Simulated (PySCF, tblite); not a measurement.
# C₂H₅AlCl₂: bond homolysis, part 2 of 3

tblite 0.8.0 and PySCF 2.14.0. Atoms count from 0. The steps go on from the part before.

## 10. Optimising the geometry with GFN2-xTB

This step treats CH2AlCl2 radical, labelled `[CH2][Al]([Cl])[Cl]` (the label fixes atoms and charge, not where charge and spin sit).

The job: settings as JSON, then the geometry in Å.

```
{"job": {"kind": "relax", "xc": "GFN2-xTB", "basis": "xTB"}, "charge": 0, "multiplicity": 2}
C     -0.098000    -0.641600     0.219300
Al     1.588000     0.198800    -0.180000
Cl     1.736600     2.142800    -0.897900
Cl     3.402100    -0.818600     0.128000
H     -0.077500    -0.999600     1.280200
H     -0.171800    -1.559800    -0.392300
```

The program printed:

```text
step      E/eV     max force
  0    -363.58326    1.512
  1    -363.65140    1.122
  2    -363.72716    1.088
  3    -363.76325    0.777
  4    -363.80643    0.623
  5    -363.82155    0.592
  6    -363.84815    0.311
  7    -363.85221    0.176
  8    -363.85394    0.151
  9    -363.85562    0.155
 10    -363.85905    0.295
 11    -363.86454    0.437
 12    -363.87171    0.477
 13    -363.87790    0.347
 14    -363.88183    0.144
 15    -363.88375    0.240
 16    -363.88570    0.189
 17    -363.88831    0.181
 18    -363.89026    0.098
 19    -363.89090    0.081
 20    -363.89146    0.096
 21    -363.89221    0.110
 22    -363.89306    0.100
 23    -363.89393    0.103
 24    -363.89475    0.105
 25    -363.89545    0.097
 26    -363.89594    0.044
 27    -363.89614    0.034
 28    -363.89618    0.011
 29    -363.89619    0.008
 30    -363.88081    0.870
 31    -363.90016    0.403
 32    -363.90537    0.270
 33    -363.90713    0.209
 34    -363.90847    0.099
 35    -363.90877    0.078
 36    -363.90910    0.050
 37    -363.90931    0.050
 38    -363.90974    0.094
 39    -363.91027    0.127
 40    -363.91099    0.121
 41    -363.91201    0.122
 42    -363.91409    0.232
 43    -363.91804    0.416
 44    -363.92397    0.469
 45    -363.94014    0.772
 46    -363.93301    0.674
 47    -363.96192    0.258
 48    -363.96759    0.402
 49    -363.97237    0.316
 50    -363.97987    0.233
 51    -363.98887    0.249
 52    -363.99807    0.105
 53    -363.95097    1.154
 54    -363.99961    0.075
 55    -364.00054    0.055
 56    -363.99970    0.303
 57    -364.00219    0.044
 58    -364.00270    0.041
 59    -364.00306    0.079
 60    -364.00326    0.038
 61    -364.00341    0.029
 62    -364.00354    0.036
 63    -364.00366    0.038
 64    -364.00381    0.036
 65    -364.00401    0.029
 66    -364.00418    0.020
 67    -364.00423    0.008
```

Along the way: (not every step is listed) (the energy doesn't fall at every step)

| step | energy from step 0 (eV) | largest force (eV/Å) |
| --- | --- | --- |
| 0 | 0.0000 | 1.5119 |
| 1 | -0.0681 | 1.1220 |
| 2 | -0.1439 | 1.0885 |
| 3 | -0.1800 | 0.7769 |
| 4 | -0.2232 | 0.6231 |
| 5 | -0.2383 | 0.5924 |
| 6 | -0.2649 | 0.3106 |
| 7 | -0.2690 | 0.1759 |
| 8 | -0.2707 | 0.1515 |
| 13 | -0.2946 | 0.3474 |
| 18 | -0.3070 | 0.0978 |
| 23 | -0.3107 | 0.1030 |
| 28 | -0.3129 | 0.0106 |
| 33 | -0.3239 | 0.2091 |
| 38 | -0.3265 | 0.0942 |
| 43 | -0.3348 | 0.4161 |
| 48 | -0.3843 | 0.4019 |
| 53 | -0.3677 | 1.1540 |
| 58 | -0.4194 | 0.0408 |
| 62 | -0.4203 | 0.0363 |
| 63 | -0.4204 | 0.0384 |
| 64 | -0.4205 | 0.0362 |
| 65 | -0.4207 | 0.0292 |
| 66 | -0.4209 | 0.0198 |
| 67 | -0.4210 | 0.0077 |

Close pairs (by a distance rule), those that changed most:

| bond | before (Å) | after (Å) | change (Å) |
| --- | --- | --- | --- |
| Al1–Cl3 | 2.103 | 2.032 | -0.071 |
| Al1–Cl2 | 2.078 | 2.032 | -0.045 |
| C0–H4 | 1.120 | 1.083 | -0.036 |
| C0–H5 | 1.106 | 1.083 | -0.022 |
| C0–Al1 | 1.926 | 1.940 | +0.015 |

The next job starts from the end point, and lists it.

## 11. Infrared spectrum with GFN2-xTB

The job: settings as JSON, then the geometry in Å.

```
{"job": {"kind": "ir", "xc": "GFN2-xTB", "basis": "xTB"}, "charge": 0, "multiplicity": 2}
C      0.141240    -0.853497     0.276767
Al     1.749072     0.140744    -0.160574
Cl     1.636873     1.851819    -1.251123
Cl     3.574102    -0.499344     0.462744
H      0.133533    -1.768638     0.856708
H     -0.853442    -0.550040    -0.026899
```

The program printed:

```text
mode    cm-1     km/mol
  1     123.2      5.70
  2     127.2      7.67
  3     177.4      0.00
  4     215.5      0.48
  5     434.1      7.86
  6     478.1     69.83
  7     523.0     30.87
  8     628.9    213.18
  9     727.4     95.82
 10    1342.0      0.22
 11    3016.0      1.70
 12    3047.5     28.17
ZPE 64.839  H(298)-E 83.921  G(298)-E -16.509 kJ/mol  S 336.84 J/(mol K)
```

The strongest bands and the atoms that carry them (share of the mass-weighted mode):

| cm⁻¹ | km/mol | atoms |
| --- | --- | --- |
| 123 | 5.7 | C0 37 %, Cl3 14 %, H4 14 %, Cl2 13 % |
| 127 | 7.7 | Cl2 34 %, Cl3 33 %, Al1 22 % |
| 434 | 7.9 | Cl3 33 %, Cl2 33 %, C0 20 %, Al1 10 % |
| 478 | 69.8 | H4 36 %, H5 36 %, C0 26 % |
| 523 | 30.9 | H5 32 %, H4 32 %, C0 19 % |
| 629 | 213.2 | Al1 61 %, Cl2 12 %, Cl3 12 % |
| 727 | 95.8 | Al1 44 %, C0 44 % |
| 3048 | 28.2 | H5 46 %, H4 44 % |

## 12. Optimising the geometry at PBE0-D3(BJ)/def2-SVP

This step treats CH₂AlCl₂ radical, labelled `[CH2][Al]([Cl])[Cl]` (the label fixes atoms and charge, not where charge and spin sit).

The job, as its differences from that of step 11:

```diff
@@ -1,2 +1,2 @@
-{"job": {"kind": "ir", "xc": "GFN2-xTB", "basis": "xTB"}, "charge": 0, "multiplicity": 2}
+{"job": {"xc": "PBE0", "basis": "def2-SVP", "d3": "d3bj", "grid": 1, "kind": "geom"}, "charge": 0, "multiplicity": 2}
 C      0.141240    -0.853497     0.276767
```

The program printed:

```text
step   0  E = -1201.37150392  max force = 0.029229
step   1  E = -1201.37431521  max force = 0.005678
step   2  E = -1201.37115619  max force = 0.015918
step   3  E = -1201.37422721  max force = 0.007717
step   4  E = -1201.37490897  max force = 0.000838
step   5  E = -1201.37491422  max force = 0.000330
optimisation converged
```

Run time: 18 s. Hardware: 1 thread of Arm Neoverse V2, shared host.

Relaxation path: (the energy doesn't fall at every step)

| step | energy from step 0 (eV) | largest force component (eV/Å) |
| --- | --- | --- |
| 0 | 0.0000 | 1.5030 |
| 1 | -0.0765 | 0.2920 |
| 2 | 0.0095 | 0.8185 |
| 3 | -0.0741 | 0.3968 |
| 4 | -0.0927 | 0.0431 |
| 5 | -0.0928 | 0.0170 |

Distances of close pairs at the start and the end, largest changes first:

| bond | before (Å) | after (Å) | change (Å) |
| --- | --- | --- | --- |
| Al1–Cl2 | 2.032 | 2.094 | +0.062 |
| Al1–Cl3 | 2.032 | 2.093 | +0.061 |
| C0–Al1 | 1.940 | 1.905 | -0.035 |
| C0–H4 | 1.083 | 1.097 | +0.014 |
| C0–H5 | 1.083 | 1.097 | +0.014 |

The final coordinates are the input of the step that follows.

| at the end point | value |
| --- | --- |
| point group (found at 0.08 Å tolerance) | C2v |
| rotational constants (GHz, main isotopes) | 4.312, 2.227, 1.468 |
| dipole moment (D) | 2.11 |
| ⟨S²⟩ | 0.753 |

## 13. Single point (CH₂AlCl₂ radical): M06-2X/def2-TZVP

Geometry: PBE0-D3(BJ)/def2-SVP.

The job: settings as JSON, then the geometry in Å.

```
{"job": {"kind": "sp", "xc": "M06-2X", "basis": "def2-TZVP", "grid": 3}, "charge": 0, "multiplicity": 2}
C      0.180795    -0.919187     0.241718
Al     1.692971     0.178295    -0.130386
Cl     1.495893     1.977145    -1.183749
Cl     3.606624    -0.384172     0.505317
H      0.246390    -1.860499     0.802083
H     -0.840221    -0.671505    -0.074200
```

The program printed:

```text
coarse grid: 29112 points
cycle   1  E = -1202.1791922881  dE =  1.400e-01  |g| = 2.304e-01  |ddm| = 1.412e+00
cycle   2  E = -1202.1926675631  dE = -1.348e-02  |g| = 2.046e-01  |ddm| = 4.137e-01
cycle   3  E = -1202.2129694885  dE = -2.030e-02  |g| = 1.993e-02  |ddm| = 1.881e-01
cycle   4  E = -1202.2132082541  dE = -2.388e-04  |g| = 7.335e-03  |ddm| = 2.163e-02
cycle   5  E = -1202.2132436063  dE = -3.535e-05  |g| = 2.964e-03  |ddm| = 8.861e-03
cycle   6  E = -1202.2132512119  dE = -7.606e-06  |g| = 9.251e-04  |ddm| = 3.289e-03
final grid: 90680 points
cycle   7  E = -1202.2146393375  dE = -1.224e-05  |g| = 3.074e-03  |ddm| = 1.090e-02
cycle   8  E = -1202.2146405215  dE = -1.184e-06  |g| = 2.359e-03  |ddm| = 3.855e-03
cycle   9  E = -1202.2146427159  dE = -2.194e-06  |g| = 2.704e-04  |ddm| = 1.951e-03
cycle  10  E = -1202.2146427707  dE = -5.478e-08  |g| = 1.167e-04  |ddm| = 2.913e-04
cycle  11  E = -1202.2146427880  dE = -1.725e-08  |g| = 2.839e-05  |ddm| = 1.900e-04
cycle  12  E = -1202.2146427892  dE = -1.251e-09  |g| = 8.658e-06  |ddm| = 5.670e-05
converged SCF energy = -1202.2146427892
```

Run time: 17 s. Hardware: 1 thread of Arm Neoverse V2, shared host; peak memory 0.66 GiB.

## 14. Optimising the geometry with GFN2-xTB

This step treats C2H4AlCl2 radical, labelled `[CH2][CH2][Al]([Cl])[Cl]` (the label fixes atoms and charge, not where charge and spin sit).

The job: settings as JSON, then the geometry in Å.

```
{"job": {"kind": "relax", "xc": "GFN2-xTB", "basis": "xTB"}, "charge": 0, "multiplicity": 2}
C     -1.325600     0.234800    -0.019700
C     -0.125000    -0.626800     0.201600
Al     1.616200     0.182500    -0.153800
Cl     1.716600     2.165100    -0.921700
Cl     3.401400    -0.837100     0.159900
H     -1.411400     0.584600    -1.067100
H     -2.276500    -0.293200     0.193200
H     -0.062800    -0.986800     1.273800
H     -0.151800    -1.564900    -0.384800
```

The program printed:

```text
step      E/eV     max force
  0    -449.35709    2.480
  1    -449.54193    1.635
  2    -449.67792    0.763
  3    -449.71278    0.584
  4    -449.75548    0.491
  5    -449.77189    0.520
  6    -449.79684    0.591
  7    -449.82277    0.548
  8    -449.84906    0.408
  9    -449.86956    0.343
 10    -449.88519    0.327
 11    -449.89615    0.358
 12    -449.90580    0.403
 13    -449.92152    0.369
 14    -449.94679    0.372
 15    -449.96339    0.437
 16    -449.98908    0.600
 17    -450.01970    0.671
 18    -450.05177    0.619
 19    -450.08212    0.543
 20    -450.09517    0.508
 21    -450.11127    0.458
 22    -450.11789    0.506
 23    -450.12786    0.315
 24    -450.13817    0.160
 25    -450.14316    0.170
 26    -450.14854    0.186
 27    -450.15344    0.182
 28    -450.15825    0.159
 29    -450.16201    0.175
 30    -450.16540    0.164
 31    -450.16951    0.214
 32    -450.17371    0.201
 33    -450.17731    0.161
 34    -450.17934    0.163
 35    -450.18113    0.175
 36    -450.18381    0.147
 37    -450.18697    0.148
 38    -450.18939    0.103
 39    -450.19043    0.073
 40    -450.19101    0.088
 41    -450.19172    0.104
 42    -450.19266    0.094
 43    -450.19346    0.089
 44    -450.19386    0.054
 45    -450.19402    0.047
 46    -450.19414    0.050
 47    -450.19436    0.053
 48    -450.19461    0.048
 49    -450.19480    0.033
 50    -450.19488    0.017
 51    -450.19491    0.017
 52    -450.19494    0.017
 53    -450.19498    0.023
 54    -450.19506    0.031
 55    -450.19515    0.030
 56    -450.19521    0.021
 57    -450.19524    0.019
 58    -450.19528    0.024
 59    -450.19534    0.033
 60    -450.19547    0.047
 61    -450.19569    0.054
 62    -450.19595    0.046
 63    -450.19614    0.028
 64    -450.19621    0.029
 65    -450.19625    0.029
 66    -450.19630    0.023
 67    -450.19635    0.015
 68    -450.19638    0.012
 69    -450.19640    0.014
 70    -450.19643    0.017
 71    -450.19646    0.017
 72    -450.19650    0.018
 73    -450.19652    0.016
 74    -450.19653    0.014
 75    -450.19655    0.011
 76    -450.19657    0.013
 77    -450.19660    0.012
 78    -450.19662    0.007
```

Along the way: (not every step is listed)

| step | energy from step 0 (eV) | largest force (eV/Å) |
| --- | --- | --- |
| 0 | 0.0000 | 2.4796 |
| 1 | -0.1848 | 1.6353 |
| 2 | -0.3208 | 0.7633 |
| 3 | -0.3557 | 0.5840 |
| 4 | -0.3984 | 0.4914 |
| 5 | -0.4148 | 0.5197 |
| 6 | -0.4397 | 0.5905 |
| 7 | -0.4657 | 0.5484 |
| 8 | -0.4920 | 0.4081 |
| 14 | -0.5897 | 0.3725 |
| 20 | -0.7381 | 0.5084 |
| 26 | -0.7914 | 0.1859 |
| 32 | -0.8166 | 0.2005 |
| 38 | -0.8323 | 0.1027 |
| 44 | -0.8368 | 0.0544 |
| 50 | -0.8378 | 0.0173 |
| 56 | -0.8381 | 0.0211 |
| 62 | -0.8389 | 0.0465 |
| 68 | -0.8393 | 0.0121 |
| 73 | -0.8394 | 0.0159 |
| 74 | -0.8394 | 0.0136 |
| 75 | -0.8395 | 0.0110 |
| 76 | -0.8395 | 0.0132 |
| 77 | -0.8395 | 0.0121 |
| 78 | -0.8395 | 0.0075 |

Distances of close pairs at the start and the end, largest changes first:

| bond | before (Å) | after (Å) | change (Å) |
| --- | --- | --- | --- |
| C1–Al2 | 1.953 | 2.145 | +0.192 |
| Al2–Cl3 | 2.128 | 2.041 | -0.088 |
| C0–C1 | 1.494 | 1.410 | -0.084 |
| C1–H7 | 1.133 | 1.091 | -0.042 |
| C0–H6 | 1.108 | 1.074 | -0.034 |
| C0–H5 | 1.108 | 1.074 | -0.033 |
| Al2–Cl4 | 2.080 | 2.047 | -0.033 |
| C1–H8 | 1.107 | 1.091 | -0.016 |

The end geometry stands in the next job.

## 15. Vibrational analysis with GFN2-xTB

The job: settings as JSON, then the geometry in Å.

```
{"job": {"kind": "ir", "xc": "GFN2-xTB", "basis": "xTB"}, "charge": 0, "multiplicity": 2}
C     -1.309121     0.014200    -0.207631
C     -0.219547    -0.822934     0.109752
Al     1.633174     0.235562    -0.105719
Cl     1.514600     2.188914    -0.683658
Cl     3.415316    -0.700585     0.263369
H     -1.655651     0.115892    -1.219436
H     -1.758481     0.646415     0.535627
H     -0.168570    -1.148776     1.149490
H     -0.070526    -1.670511    -0.560430
```

The program printed:

```text
mode    cm-1     km/mol
  1      56.4      1.34
  2      66.4      0.97
  3      99.1      6.84
  4     118.3      0.75
  5     200.8      3.62
  6     339.1     18.89
  7     360.4      2.75
  8     499.6     60.28
  9     597.7    126.33
 10     651.4     67.02
 11     679.9      9.39
 12     876.4      0.10
 13     905.6     53.37
 14    1169.7      0.31
 15    1205.7     62.46
 16    1389.1      2.29
 17    1456.7     16.46
 18    2943.0      3.86
 19    2944.0      7.95
 20    3118.4      9.41
 21    3155.2     17.47
ZPE 136.571  H(298)-E 159.991  G(298)-E 47.480 kJ/mol  S 377.36 J/(mol K)
```

The strongest bands and the atoms that carry them (share of the mass-weighted mode):

| cm⁻¹ | km/mol | atoms |
| --- | --- | --- |
| 339 | 18.9 | C1 61 %, Cl3 19 % |
| 500 | 60.3 | Al2 50 %, Cl4 22 %, Cl3 16 % |
| 598 | 126.3 | Al2 67 %, Cl3 18 %, Cl4 14 % |
| 651 | 67.0 | H6 37 %, H5 37 %, C0 22 % |
| 906 | 53.4 | H7 39 %, H8 38 %, C1 18 % |
| 1206 | 62.5 | C0 33 %, C1 23 %, H7 15 %, H8 15 % |
| 1457 | 16.5 | H7 18 %, H8 18 %, H5 17 %, H6 17 % |
| 3155 | 17.5 | H6 45 %, H5 44 %, C0 10 % |

## 16. Optimising the geometry at PBE0-D3(BJ)/def2-SVP

This step treats C2H4AlCl2 radical, labelled `[CH2][CH2][Al]([Cl])[Cl]` (the label fixes atoms and charge, not where charge and spin sit).

The job, as its differences from that of step 15:

```diff
@@ -1,2 +1,2 @@
-{"job": {"kind": "ir", "xc": "GFN2-xTB", "basis": "xTB"}, "charge": 0, "multiplicity": 2}
+{"job": {"xc": "PBE0", "basis": "def2-SVP", "d3": "d3bj", "grid": 1, "kind": "geom"}, "charge": 0, "multiplicity": 2}
 C     -1.309121     0.014200    -0.207631
```

The program printed:

```text
step   0  E = -1240.60253258  max force = 0.044241
step   1  E = -1240.60696094  max force = 0.047123
step   2  E = -1240.61080663  max force = 0.011314
step   3  E = -1240.61245345  max force = 0.004629
step   4  E = -1240.61265065  max force = 0.001891
step   5  E = -1240.61267988  max force = 0.001316
step   6  E = -1240.61270355  max force = 0.000732
step   7  E = -1240.61267892  max force = 0.002511
step   8  E = -1240.61269470  max force = 0.001472
step   9  E = -1240.61269348  max force = 0.000658
step  10  E = -1240.61268987  max force = 0.000677
step  11  E = -1240.61269285  max force = 0.000392
optimisation converged
```

Run time: 65 s. Hardware: 1 thread of Arm Neoverse V2, shared host.

Relaxation path:

| step | energy from step 0 (eV) | largest force component (eV/Å) |
| --- | --- | --- |
| 0 | 0.0000 | 2.2750 |
| 1 | -0.1205 | 2.4232 |
| 2 | -0.2251 | 0.5818 |
| 3 | -0.2700 | 0.2380 |
| 4 | -0.2753 | 0.0972 |
| 5 | -0.2761 | 0.0677 |
| 6 | -0.2768 | 0.0376 |
| 7 | -0.2761 | 0.1291 |
| 8 | -0.2765 | 0.0757 |
| 9 | -0.2765 | 0.0338 |
| 10 | -0.2764 | 0.0348 |
| 11 | -0.2765 | 0.0202 |

Close pairs (by a distance rule), those that changed most:

| bond | before (Å) | after (Å) | change (Å) |
| --- | --- | --- | --- |
| C1–Al2 | 2.145 | 1.962 | -0.182 |
| C0–C1 | 1.410 | 1.471 | +0.061 |
| Al2–Cl3 | 2.041 | 2.096 | +0.055 |
| Al2–Cl4 | 2.047 | 2.100 | +0.053 |
| C0–H6 | 1.074 | 1.092 | +0.018 |
| C0–H5 | 1.074 | 1.092 | +0.018 |
| C1–H7 | 1.091 | 1.105 | +0.014 |
| C1–H8 | 1.091 | 1.105 | +0.014 |

The end geometry stands in the next job.

| at the end point | value |
| --- | --- |
| point group (found at 0.08 Å tolerance) | Cs |
| rotational constants (GHz, main isotopes) | 2.638, 1.710, 1.052 |
| dipole moment (D) | 1.68 |
| ⟨S²⟩ | 0.755 |

## 17. Single point (C₂H₄AlCl₂ radical, [CH2][CH2][Al]([Cl])[Cl]): M06-2X/def2-TZVP

Geometry: PBE0-D3(BJ)/def2-SVP.

The job: settings as JSON, then the geometry in Å.

```
{"job": {"kind": "sp", "xc": "M06-2X", "basis": "def2-TZVP", "grid": 3}, "charge": 0, "multiplicity": 2}
C     -1.315748     0.121557    -0.114736
C     -0.179811    -0.767816     0.171053
Al     1.543855     0.087399    -0.214516
Cl     1.647051     2.051721    -0.937692
Cl     3.353159    -0.935299     0.086048
H     -1.709458     0.214130    -1.129516
H     -1.643129     0.860768     0.619963
H     -0.124917    -1.075993     1.230907
H     -0.191793    -1.696856    -0.427107
```

The program printed:

```text
coarse grid: 39232 points
cycle   1  E = -1241.4698799518  dE =  3.324e-01  |g| = 2.615e-01  |ddm| = 1.662e+00
cycle   2  E = -1241.4879679338  dE = -1.809e-02  |g| = 2.345e-01  |ddm| = 4.826e-01
cycle   3  E = -1241.5153296827  dE = -2.736e-02  |g| = 2.652e-02  |ddm| = 2.338e-01
cycle   4  E = -1241.5160733843  dE = -7.437e-04  |g| = 1.247e-02  |ddm| = 4.329e-02
cycle   5  E = -1241.5162402731  dE = -1.669e-04  |g| = 5.366e-03  |ddm| = 2.325e-02
cycle   6  E = -1241.5162838547  dE = -4.358e-05  |g| = 2.078e-03  |ddm| = 1.109e-02
cycle   7  E = -1241.5162894318  dE = -5.577e-06  |g| = 1.038e-03  |ddm| = 4.756e-03
final grid: 124408 points
cycle   8  E = -1241.5178583025  dE = -1.451e-05  |g| = 2.995e-03  |ddm| = 1.320e-02
cycle   9  E = -1241.5178593081  dE = -1.006e-06  |g| = 2.347e-03  |ddm| = 3.717e-03
cycle  10  E = -1241.5178615422  dE = -2.234e-06  |g| = 2.556e-04  |ddm| = 1.890e-03
cycle  11  E = -1241.5178615768  dE = -3.459e-08  |g| = 8.480e-05  |ddm| = 2.645e-04
cycle  12  E = -1241.5178615836  dE = -6.779e-09  |g| = 3.060e-05  |ddm| = 1.475e-04
converged SCF energy = -1241.5178615836
```

It took 28 s on 1 thread of Arm Neoverse V2, shared host; peak memory 0.87 GiB.

(Continued in part 3 of 3.)
